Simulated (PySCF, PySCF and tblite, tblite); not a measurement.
**C₆H₄ClFS: telling isomers apart by computed NMR**

Can the signals of one isomer of C₆H₄ClFS be assigned among several candidates?

Computed with tblite 0.8.0 (tight binding) and PySCF 2.14.0 (DFT, with response routines of our own); each step states its level. Atoms count from 0 throughout.

## 1. The starting structure

13 atoms, charge 0, multiplicity 1; geometry from: MMFF94s geometry. This is the first candidate.

Bonds of the start (Å): C0–C1 1.33, C0–H10 1.10, C0–H9 1.07, C1–C3 1.44, C1–Cl2 1.74, C3–C4 1.38, C3–C7 1.43, C4–H11 1.08, C4–S5 1.71, C6–C7 1.37, C6–H12 1.07, C7–F8 1.35, S5–C6 1.71.

## 2. GFN2-xTB relaxation, isomer A, conformer 1

Job settings and geometry (Å):

```
{"job": {"xc": "GFN2-xTB", "basis": "xTB", "kind": "relax"}, "charge": 0, "multiplicity": 1}
C     -2.090900    -0.744800    -0.457400
C     -1.387200     0.162600     0.222600
Cl    -2.250200     1.219100     1.302500
C      0.045100     0.308400     0.154700
C      0.714400     1.494300     0.370000
S      2.412800     1.341200     0.203900
C      2.289900    -0.325600    -0.134000
C      0.986000    -0.731700    -0.116300
F      0.637400    -2.015000    -0.350300
H     -1.639700    -1.441100    -1.140600
H     -3.181400    -0.805400    -0.357400
H      0.296100     2.466100     0.590200
H      3.163200    -0.927400    -0.305600
```

Command:

```
$ OMP_NUM_THREADS=1 python ens_run.py task.json out
```

The driver reads the study from task.json and runs its stages one after another.

The program printed:

```text
step      E/eV     max force
  0    -744.85602    1.047
  1    -744.88074    0.517
  2    -744.88553    0.222
  3    -744.88828    0.183
  4    -744.89161    0.147
  5    -744.89292    0.102
  6    -744.89399    0.072
  7    -744.89479    0.073
  8    -744.89559    0.083
  9    -744.89605    0.053
 10    -744.89629    0.032
 11    -744.89629    0.032
 12    -744.89639    0.029
 13    -744.89668    0.041
 14    -744.89677    0.039
 15    -744.89699    0.049
 16    -744.89729    0.076
 17    -744.89748    0.055
 18    -744.89770    0.060
 19    -744.89798    0.075
 20    -744.89842    0.108
 21    -744.89900    0.116
 22    -744.89968    0.082
 23    -744.90041    0.101
 24    -744.90112    0.103
 25    -744.90177    0.095
 26    -744.90240    0.082
 27    -744.90303    0.080
 28    -744.90367    0.074
 29    -744.90441    0.098
 30    -744.90516    0.106
 31    -744.90587    0.078
 32    -744.90655    0.087
 33    -744.90724    0.078
 34    -744.90785    0.059
 35    -744.90820    0.040
 36    -744.90839    0.057
 37    -744.90861    0.041
 38    -744.90884    0.040
 39    -744.90917    0.053
 40    -744.90962    0.061
 41    -744.91017    0.055
 42    -744.91057    0.056
 43    -744.91090    0.047
 44    -744.91113    0.033
 45    -744.91133    0.032
 46    -744.91151    0.031
 47    -744.91162    0.025
 48    -744.91167    0.025
 49    -744.91171    0.018
 50    -744.91176    0.016
 51    -744.91186    0.021
 52    -744.91191    0.018
 53    -744.91198    0.015
 54    -744.91203    0.010
 55    -744.91203    0.024
 56    -744.91205    0.009
 57    -744.91206    0.009
 58    -744.91207    0.007
 59    -744.91208    0.006
 60    -744.91208    0.004
 61    -744.91209    0.004
 62    -744.91209    0.004
```

Gain 0.056 eV; displacement 0.33 Å root mean square.

**GFN2-xTB relaxation, isomer A, conformer 2**

Job settings and geometry (Å):

```
{"job": {"xc": "GFN2-xTB", "basis": "xTB", "kind": "relax"}, "charge": 0, "multiplicity": 1}
C      2.311900    -0.483000     0.054600
C      1.302400     0.420100     0.113700
Cl     1.738100     2.097800     0.053100
C     -0.080100     0.094200     0.269500
C     -0.537100    -0.923300     1.116000
S     -2.250500    -1.074600     1.083900
C     -2.398300     0.208300    -0.041800
C     -1.166800     0.725200    -0.369700
F     -1.034900     1.719400    -1.254400
H      2.112200    -1.549000     0.095000
H      3.334100    -0.169000    -0.055100
H      0.038400    -1.582500     1.745700
H     -3.373700     0.516900    -0.389900
```

The program printed:

```text
step      E/eV     max force
  0    -744.70677    2.370
  1    -744.76344    1.553
  2    -744.78469    0.269
  3    -744.78722    0.198
  4    -744.79017    0.150
  5    -744.79232    0.119
  6    -744.79337    0.093
  7    -744.79436    0.097
  8    -744.79518    0.086
  9    -744.79584    0.067
 10    -744.79619    0.042
 11    -744.79636    0.035
 12    -744.79636    0.035
 13    -744.79643    0.023
 14    -744.79653    0.021
 15    -744.79656    0.020
 16    -744.79662    0.017
 17    -744.79665    0.016
 18    -744.79667    0.012
 19    -744.79669    0.010
 20    -744.79670    0.009
 21    -744.79671    0.009
 22    -744.79673    0.008
 23    -744.79673    0.007
 24    -744.79674    0.010
 25    -744.79675    0.010
 26    -744.79675    0.008
 27    -744.79676    0.007
 28    -744.79676    0.008
 29    -744.79677    0.009
 30    -744.79677    0.009
 31    -744.79678    0.007
 32    -744.79679    0.006
 33    -744.79679    0.008
 34    -744.79680    0.011
 35    -744.79681    0.010
 36    -744.79682    0.007
 37    -744.79682    0.006
 38    -744.79683    0.008
 39    -744.79683    0.009
 40    -744.79683    0.008
 41    -744.79684    0.007
 42    -744.79684    0.007
 43    -744.79685    0.008
 44    -744.79686    0.010
 45    -744.79687    0.010
 46    -744.79688    0.008
 47    -744.79688    0.007
 48    -744.79689    0.008
 49    -744.79689    0.009
 50    -744.79690    0.008
 51    -744.79691    0.010
 52    -744.79692    0.011
 53    -744.79693    0.008
 54    -744.79694    0.007
 55    -744.79694    0.006
 56    -744.79694    0.006
 57    -744.79695    0.005
 58    -744.79695    0.007
 59    -744.79696    0.006
 60    -744.79696    0.002
```

Gain 0.090 eV; displacement 0.04 Å root mean square.

## 3. Shieldings, isomer A, conformer 1: B97-2/pcSseg-1 in chloroform

Job settings and geometry (Å):

```
{"job": {"xc": "B97-2", "basis": "pcSseg-1", "solvent": "chloroform", "kind": "nmr", "pop": true}, "charge": 0, "multiplicity": 1}
C     -2.097755    -0.857522    -0.288937
C     -1.399011     0.197923     0.112607
Cl    -2.254386     1.602687     0.686256
C      0.048965     0.327568     0.129313
C      0.726227     1.439982     0.552303
S      2.425454     1.282378     0.444970
C      2.282272    -0.307529    -0.181808
C      0.980725    -0.671509    -0.290408
F      0.623406    -1.876841    -0.757283
H     -1.620154    -1.748347    -0.651342
H     -3.172536    -0.854593    -0.263526
H      0.304687     2.351739     0.924383
H      3.147717    -0.885450    -0.434257
```

The program printed:

```text
coarse grid: 13336 points
cycle   1  E = -1189.0205591637  dE =  1.654e+00  |g| = 5.228e-01  |ddm| = 3.937e+00
cycle   2  E = -1188.9791225979  dE =  4.144e-02  |g| = 7.122e-01  |ddm| = 1.048e+00
cycle   3  E = -1189.0723207805  dE = -9.320e-02  |g| = 9.577e-02  |ddm| = 6.367e-01
cycle   4  E = -1189.0741819356  dE = -1.861e-03  |g| = 4.388e-02  |ddm| = 1.415e-01
cycle   5  E = -1189.0746753410  dE = -4.934e-04  |g| = 1.135e-02  |ddm| = 5.853e-02
cycle   6  E = -1189.0746999362  dE = -2.460e-05  |g| = 3.599e-03  |ddm| = 1.338e-02
cycle   7  E = -1189.0747025144  dE = -2.578e-06  |g| = 1.297e-03  |ddm| = 4.051e-03
final grid: 123832 points
cycle   8  E = -1189.1165364242  dE = -5.459e-05  |g| = 9.251e-03  |ddm| = 4.660e-02
cycle   9  E = -1189.1165264077  dE =  1.002e-05  |g| = 1.172e-02  |ddm| = 1.652e-02
cycle  10  E = -1189.1165470879  dE = -2.068e-05  |g| = 1.451e-03  |ddm| = 1.110e-02
cycle  11  E = -1189.1165474199  dE = -3.320e-07  |g| = 5.330e-04  |ddm| = 1.838e-03
cycle  12  E = -1189.1165474916  dE = -7.170e-08  |g| = 1.320e-04  |ddm| = 6.270e-04
cycle  13  E = -1189.1165474956  dE = -4.017e-09  |g| = 3.412e-05  |ddm| = 1.425e-04
cycle  14  E = -1189.1165474958  dE = -2.274e-10  |g| = 1.161e-05  |ddm| = 4.277e-05
converged SCF energy = -1189.1165474958

GIAO shielding tensors (ppm)
atom      isotropic    diamagn.    paramagn.     s11        s22        s33       span
  0 C       67.503     252.978    -185.475    -28.418     77.496    153.431    181.849
  1 C       46.608     250.854    -204.247    -52.482     84.631    107.674    160.156
  2 Cl     709.925    1147.464    -437.538    536.622    586.202   1006.952    470.330
  3 C       58.323     258.042    -199.719     -6.308     42.050    139.227    145.535
  4 C       53.760     253.811    -200.051    -24.477     37.854    147.903    172.381
  5 S      348.927    1055.959    -707.032    162.994    374.312    509.476    346.482
  6 C       72.364     262.545    -190.181      5.855     65.256    145.982    140.126
  7 C       24.924     244.382    -219.458    -40.299     51.039     64.034    104.333
  8 F      313.499     475.637    -162.138    209.441    314.266    416.789    207.348
  9 H       25.274      31.526      -6.252     21.240     24.778     29.804      8.564
 10 H       25.891      28.289      -2.397     23.210     23.547     30.916      7.706
 11 H       24.236      30.939      -6.703     19.380     23.793     29.535     10.154
 12 H       24.829      29.956      -5.127     21.120     25.563     27.804      6.684
```

Wall time 50 s (1 thread of Arm Neoverse N1, shared host).

Key values: HOMO -6.69 eV, LUMO -1.29 eV; dipole 1.37 D.

## 4. Single-point energy, isomer A, conformer 1: B3LYP/def2-SVP in chloroform

The job, as its differences from that of step 3:

```diff
@@ -1,2 +1,2 @@
-{"job": {"xc": "B97-2", "basis": "pcSseg-1", "solvent": "chloroform", "kind": "nmr", "pop": true}, "charge": 0, "multiplicity": 1}
+{"job": {"xc": "B3LYP", "basis": "def2-SVP", "solvent": "chloroform", "kind": "sp"}, "charge": 0, "multiplicity": 1}
 C     -2.097755    -0.857522    -0.288937
```

The program printed:

```text
coarse grid: 13336 points
cycle   1  E = -1188.5519076307  dE =  1.556e+00  |g| = 5.338e-01  |ddm| = 4.559e+00
cycle   2  E = -1188.5015096017  dE =  5.040e-02  |g| = 7.364e-01  |ddm| = 1.229e+00
cycle   3  E = -1188.6091109216  dE = -1.076e-01  |g| = 9.993e-02  |ddm| = 7.459e-01
cycle   4  E = -1188.6111738898  dE = -2.063e-03  |g| = 4.664e-02  |ddm| = 1.628e-01
cycle   5  E = -1188.6117495479  dE = -5.757e-04  |g| = 1.101e-02  |ddm| = 6.738e-02
cycle   6  E = -1188.6117747795  dE = -2.523e-05  |g| = 4.195e-03  |ddm| = 1.627e-02
cycle   7  E = -1188.6117788260  dE = -4.046e-06  |g| = 1.057e-03  |ddm| = 5.074e-03
final grid: 123832 points
cycle   8  E = -1188.7522124062  dE = -2.965e-05  |g| = 5.651e-03  |ddm| = 3.794e-02
cycle   9  E = -1188.7522012303  dE =  1.118e-05  |g| = 8.813e-03  |ddm| = 1.573e-02
cycle  10  E = -1188.7522202584  dE = -1.903e-05  |g| = 8.385e-04  |ddm| = 1.018e-02
cycle  11  E = -1188.7522204177  dE = -1.592e-07  |g| = 2.370e-04  |ddm| = 1.038e-03
cycle  12  E = -1188.7522204319  dE = -1.424e-08  |g| = 6.971e-05  |ddm| = 3.211e-04
cycle  13  E = -1188.7522204329  dE = -1.010e-09  |g| = 2.378e-05  |ddm| = 9.704e-05
cycle  14  E = -1188.7522204330  dE = -1.382e-10  |g| = 7.108e-06  |ddm| = 3.486e-05
converged SCF energy = -1188.7522204330
```

It took 18 s on 1 thread of Arm Neoverse N1, shared host.

In short: HOMO -6.51 eV, LUMO -1.20 eV; dipole 1.30 D.

## 5. Shieldings, isomer A, conformer 2: B97-2/pcSseg-1 in chloroform

Job settings and geometry (Å):

```
{"job": {"xc": "B97-2", "basis": "pcSseg-1", "solvent": "chloroform", "kind": "nmr", "pop": false}, "charge": 0, "multiplicity": 1}
C      2.312554    -0.481841     0.070252
C      1.330028     0.408535     0.113325
Cl     1.671636     2.106063    -0.008561
C     -0.080372     0.070744     0.281519
C     -0.537232    -0.933115     1.089467
S     -2.243533    -1.077732     1.079140
C     -2.392724     0.219420    -0.032568
C     -1.175495     0.725474    -0.355085
F     -1.026409     1.728651    -1.226427
H      2.101769    -1.534602     0.127075
H      3.339639    -0.185603    -0.038199
H      0.047047    -1.582792     1.708852
H     -3.351297     0.537285    -0.388266
```

The program printed:

```text
coarse grid: 13336 points
cycle   1  E = -1189.0168856943  dE =  1.654e+00  |g| = 5.294e-01  |ddm| = 3.863e+00
cycle   2  E = -1188.9736062851  dE =  4.328e-02  |g| = 7.252e-01  |ddm| = 1.071e+00
cycle   3  E = -1189.0691795556  dE = -9.557e-02  |g| = 1.012e-01  |ddm| = 6.521e-01
cycle   4  E = -1189.0713138339  dE = -2.134e-03  |g| = 4.590e-02  |ddm| = 1.470e-01
cycle   5  E = -1189.0718475640  dE = -5.337e-04  |g| = 1.149e-02  |ddm| = 5.972e-02
cycle   6  E = -1189.0718728582  dE = -2.529e-05  |g| = 3.009e-03  |ddm| = 1.378e-02
cycle   7  E = -1189.0718744548  dE = -1.597e-06  |g| = 1.268e-03  |ddm| = 3.686e-03
final grid: 123832 points
cycle   8  E = -1189.1139467771  dE = -5.762e-05  |g| = 8.466e-03  |ddm| = 4.293e-02
cycle   9  E = -1189.1139389556  dE =  7.821e-06  |g| = 1.044e-02  |ddm| = 1.509e-02
cycle  10  E = -1189.1139553661  dE = -1.641e-05  |g| = 1.492e-03  |ddm| = 1.022e-02
cycle  11  E = -1189.1139557307  dE = -3.646e-07  |g| = 5.611e-04  |ddm| = 1.921e-03
cycle  12  E = -1189.1139558110  dE = -8.027e-08  |g| = 1.238e-04  |ddm| = 6.736e-04
cycle  13  E = -1189.1139558143  dE = -3.349e-09  |g| = 3.395e-05  |ddm| = 1.356e-04
cycle  14  E = -1189.1139558145  dE = -2.219e-10  |g| = 1.135e-05  |ddm| = 3.990e-05
converged SCF energy = -1189.1139558145

GIAO shielding tensors (ppm)
atom      isotropic    diamagn.    paramagn.     s11        s22        s33       span
  0 C       65.379     252.612    -187.233    -32.686     79.210    149.612    182.298
  1 C       44.128     251.583    -207.455    -61.074     80.121    113.338    174.412
  2 Cl     703.697    1146.884    -443.187    514.000    609.497    987.593    473.594
  3 C       55.138     258.718    -203.580    -13.694     40.709    138.399    152.093
  4 C       56.133     254.077    -197.945    -24.982     45.755    147.625    172.607
  5 S      342.513    1056.321    -713.808    170.202    363.826    493.510    323.308
  6 C       73.502     263.308    -189.806      6.842     64.915    148.749    141.907
  7 C       24.857     244.075    -219.218    -42.160     50.864     65.866    108.026
  8 F      308.873     473.849    -164.976    205.071    298.229    423.318    218.246
  9 H       25.724      31.594      -5.870     22.171     24.071     30.929      8.758
 10 H       26.016      28.716      -2.699     23.230     23.744     31.075      7.845
 11 H       24.428      31.666      -7.238     20.865     25.284     27.135      6.270
 12 H       24.923      29.824      -4.902     21.327     25.593     27.847      6.520
```

Run time: 46 s. Hardware: 1 thread of Arm Neoverse N1, shared host.

In short: HOMO -6.76 eV, LUMO -1.24 eV; dipole 3.13 D.

## 6. Single-point energy, isomer A, conformer 2: B3LYP/def2-SVP in chloroform

The job, as its differences from that of step 5:

```diff
@@ -1,2 +1,2 @@
-{"job": {"xc": "B97-2", "basis": "pcSseg-1", "solvent": "chloroform", "kind": "nmr", "pop": false}, "charge": 0, "multiplicity": 1}
+{"job": {"xc": "B3LYP", "basis": "def2-SVP", "solvent": "chloroform", "kind": "sp"}, "charge": 0, "multiplicity": 1}
 C      2.312554    -0.481841     0.070252
```

The program printed:

```text
coarse grid: 13336 points
cycle   1  E = -1188.5453940492  dE =  1.557e+00  |g| = 5.465e-01  |ddm| = 4.470e+00
cycle   2  E = -1188.4909194211  dE =  5.447e-02  |g| = 7.615e-01  |ddm| = 1.312e+00
cycle   3  E = -1188.6042187100  dE = -1.133e-01  |g| = 1.059e-01  |ddm| = 7.939e-01
cycle   4  E = -1188.6066007282  dE = -2.382e-03  |g| = 4.858e-02  |ddm| = 1.701e-01
cycle   5  E = -1188.6072198460  dE = -6.191e-04  |g| = 1.084e-02  |ddm| = 7.014e-02
cycle   6  E = -1188.6072452615  dE = -2.542e-05  |g| = 3.286e-03  |ddm| = 1.647e-02
cycle   7  E = -1188.6072475431  dE = -2.282e-06  |g| = 1.073e-03  |ddm| = 4.295e-03
final grid: 123832 points
cycle   8  E = -1188.7480355516  dE = -2.782e-05  |g| = 6.361e-03  |ddm| = 3.179e-02
cycle   9  E = -1188.7480239624  dE =  1.159e-05  |g| = 9.629e-03  |ddm| = 1.634e-02
cycle  10  E = -1188.7480449989  dE = -2.104e-05  |g| = 7.325e-04  |ddm| = 1.063e-02
cycle  11  E = -1188.7480451058  dE = -1.069e-07  |g| = 2.573e-04  |ddm| = 9.564e-04
cycle  12  E = -1188.7480451226  dE = -1.685e-08  |g| = 7.926e-05  |ddm| = 3.608e-04
cycle  13  E = -1188.7480451241  dE = -1.466e-09  |g| = 2.410e-05  |ddm| = 1.060e-04
cycle  14  E = -1188.7480451242  dE = -1.335e-10  |g| = 6.044e-06  |ddm| = 3.796e-05
converged SCF energy = -1188.7480451242
```

Wall time 19 s (1 thread of Arm Neoverse N1, shared host).

Key values: HOMO -6.58 eV, LUMO -1.14 eV; dipole 2.77 D.

## 7. Averages, isomer A: properties at B97-2/pcSseg-1 in chloroform

Job settings and geometry (Å):

```
{"job": {"study": "conf", "smiles": "C=C(Cl)c1cscc1F", "search": {"seed": 5062, "n_embed": 60, "ff_keep": 14, "window": 2.5, "nmax": 3, "temps": [250, 298.15, 350], "t_ref": 298.15, "order": 0.0005}, "level": {"nmr": {"xc": "B97-2", "basis": "pcSseg-1", "solvent": "chloroform"}, "sp": {"xc": "B3LYP", "basis": "def2-SVP", "solvent": "chloroform"}}, "kind": "conf"}, "charge": 0, "multiplicity": 1}
C     -2.097755    -0.857522    -0.288937
C     -1.399011     0.197923     0.112607
Cl    -2.254386     1.602687     0.686256
C      0.048965     0.327568     0.129313
C      0.726227     1.439982     0.552303
S      2.425454     1.282378     0.444970
C      2.282272    -0.307529    -0.181808
C      0.980725    -0.671509    -0.290408
F      0.623406    -1.876841    -0.757283
H     -1.620154    -1.748347    -0.651342
H     -3.172536    -0.854593    -0.263526
H      0.304687     2.351739     0.924383
H      3.147717    -0.885450    -0.434257
```

The program printed:

```text
conformer  sym    E(xTB)   E(DFT)   G(298.15 K)  weight  dipole/D
    1     Cs      0.000    0.000    0.000   0.9822    1.297
    2     C1      2.655    2.683    2.375   0.0178    2.765

mean shielding (ppm) by class
class atoms           250 K   298.15 K      350 K
  0 C  0             67.486     67.465     67.432
  1 C  1             46.588     46.564     46.525
  2 Cl 2            709.876    709.814    709.718
  3 C  3             58.298     58.266     58.217
  4 C  4             53.779     53.802     53.839
  5 S  5            348.877    348.813    348.714
  6 C  6             72.373     72.384     72.402
  7 C  7             24.924     24.923     24.922
  8 F  8            313.462    313.416    313.345
  9 H  9             25.278     25.282     25.289
 10 H  10            25.892     25.894     25.895
 11 H  11            24.238     24.239     24.242
 12 H  12             24.83     24.831     24.832
```

The search (ETKDG, MMFF94s, GFN2-xTB) embedded 60 structures, kept 3 distinct ones after the force field and 3 after xTB; 2 were carried on (window 2.5 kcal/mol at the search's own energies). Energies: B3LYP/def2-SVP in chloroform with D3(BJ).

The conformers at 298 K:

```tsv
no.	group	mirror pair	ΔE xTB	ΔE DFT	ΔG	weight (%)	μ (D)	Cl2–C1–C3–C4 (°)	A, B, C (GHz)
1	Cs	no	0.00	0.00	0.00	98.2	1.30	0	1.88, 0.90, 0.61
2	C1	yes	2.65	2.68	2.38	1.8	2.77	-142	2.21, 0.85, 0.65
```

Energies in kcal/mol. ΔG holds xTB vibrations and rotation, symmetry numbers and mirror pairs.

Weights (%) by temperature:

```tsv
no.	250 K	298 K	350 K
1	99.2	98.2	96.7
2	0.8	1.8	3.3
```

Other ways of weighting, at the same temperature:

```tsv
scheme	1	2	mean μ (D)
DFT free energy	98	2	1.32
DFT energy, symmetry counted	98	2	1.33
DFT energy alone	99	1	1.31
xTB energy, symmetry counted	98	2	1.33
xTB free energy	98	2	1.32
lowest conformer only	100	0	1.30
equal weights	50	50	2.03
conformers found from three starts alone	0	100	2.77
```

Shifts against references run at the same level (¹H TMS 31.80, ¹³C TMS 186.8 ppm of shielding), by class of atoms, at 298 K:

```tsv
atoms	environment	no. 1	no. 2	average
C7	aromatic carbon bearing fluorine	161.9	162.0	161.9
C1	fully substituted alkene carbon	140.2	142.7	140.3
C4	aromatic CH next to the ring sulfur	133.1	130.7	133.0
C3	substituted aromatic carbon	128.5	131.7	128.6
C0	terminal =CH2 carbon	119.3	121.5	119.4
C6	aromatic CH next to the ring sulfur	114.5	113.3	114.5
H11	hydrogen on an aromatic CH next to the ring sulfur	7.57	7.38	7.56
H12	hydrogen on an aromatic CH next to the ring sulfur	6.97	6.88	6.97
H9	hydrogen on a terminal =CH2 carbon	6.53	6.08	6.52
H10	hydrogen on a terminal =CH2 carbon	5.91	5.79	5.91
Cl2	chlorine bonded to C	710 (σ)	704 (σ)	710 (σ)
S5	aromatic ring sulfur	349 (σ)	343 (σ)	349 (σ)
F8	aryl fluorine	313.5 (σ)	308.9 (σ)	313.4 (σ)
```

Effective distances for nuclear Overhauser effects, ⟨r⁻⁶⟩^(−1/6) over all pairs of two classes (Å): H9···H10 1.83; H9···H11 4.39; H10···H11 4.84.

## 8. GFN2-xTB relaxation, isomer B, conformer 1

Job settings and geometry (Å):

```
{"job": {"xc": "GFN2-xTB", "basis": "xTB", "kind": "relax"}, "charge": 0, "multiplicity": 1}
F      1.410900     2.062100    -0.016600
C      0.573200     1.010100    -0.013500
C     -0.784400     1.227900     0.068000
C     -1.660200     0.150300     0.069200
Cl    -3.358600     0.401500     0.169300
C     -1.165900    -1.160100     0.020500
C      0.219900    -1.373100    -0.049100
C      1.106600    -0.286200    -0.055000
S      2.859600    -0.583600    -0.145600
H     -1.171200     2.248200     0.111000
H     -1.842000    -2.011300     0.031800
H      0.593500    -2.398900    -0.085900
H      3.214400     0.713500    -0.121900
```

The program printed:

```text
step      E/eV     max force
  0    -745.74935    0.849
  1    -745.77715    0.456
  2    -745.78750    0.228
  3    -745.79212    0.135
  4    -745.79377    0.094
  5    -745.79451    0.075
  6    -745.79494    0.072
  7    -745.79557    0.070
  8    -745.79609    0.061
  9    -745.79632    0.030
 10    -745.79632    0.030
 11    -745.79636    0.017
 12    -745.79640    0.015
 13    -745.79642    0.014
 14    -745.79647    0.012
 15    -745.79649    0.012
 16    -745.79651    0.010
 17    -745.79652    0.015
 18    -745.79655    0.015
 19    -745.79656    0.009
 20    -745.79657    0.007
 21    -745.79658    0.005
 22    -745.79658    0.005
 23    -745.79658    0.004
```

Relaxing gained 0.047 eV and moved the atoms by 0.02 Å on average (rms).

(Part 1 of 4 ends here.)
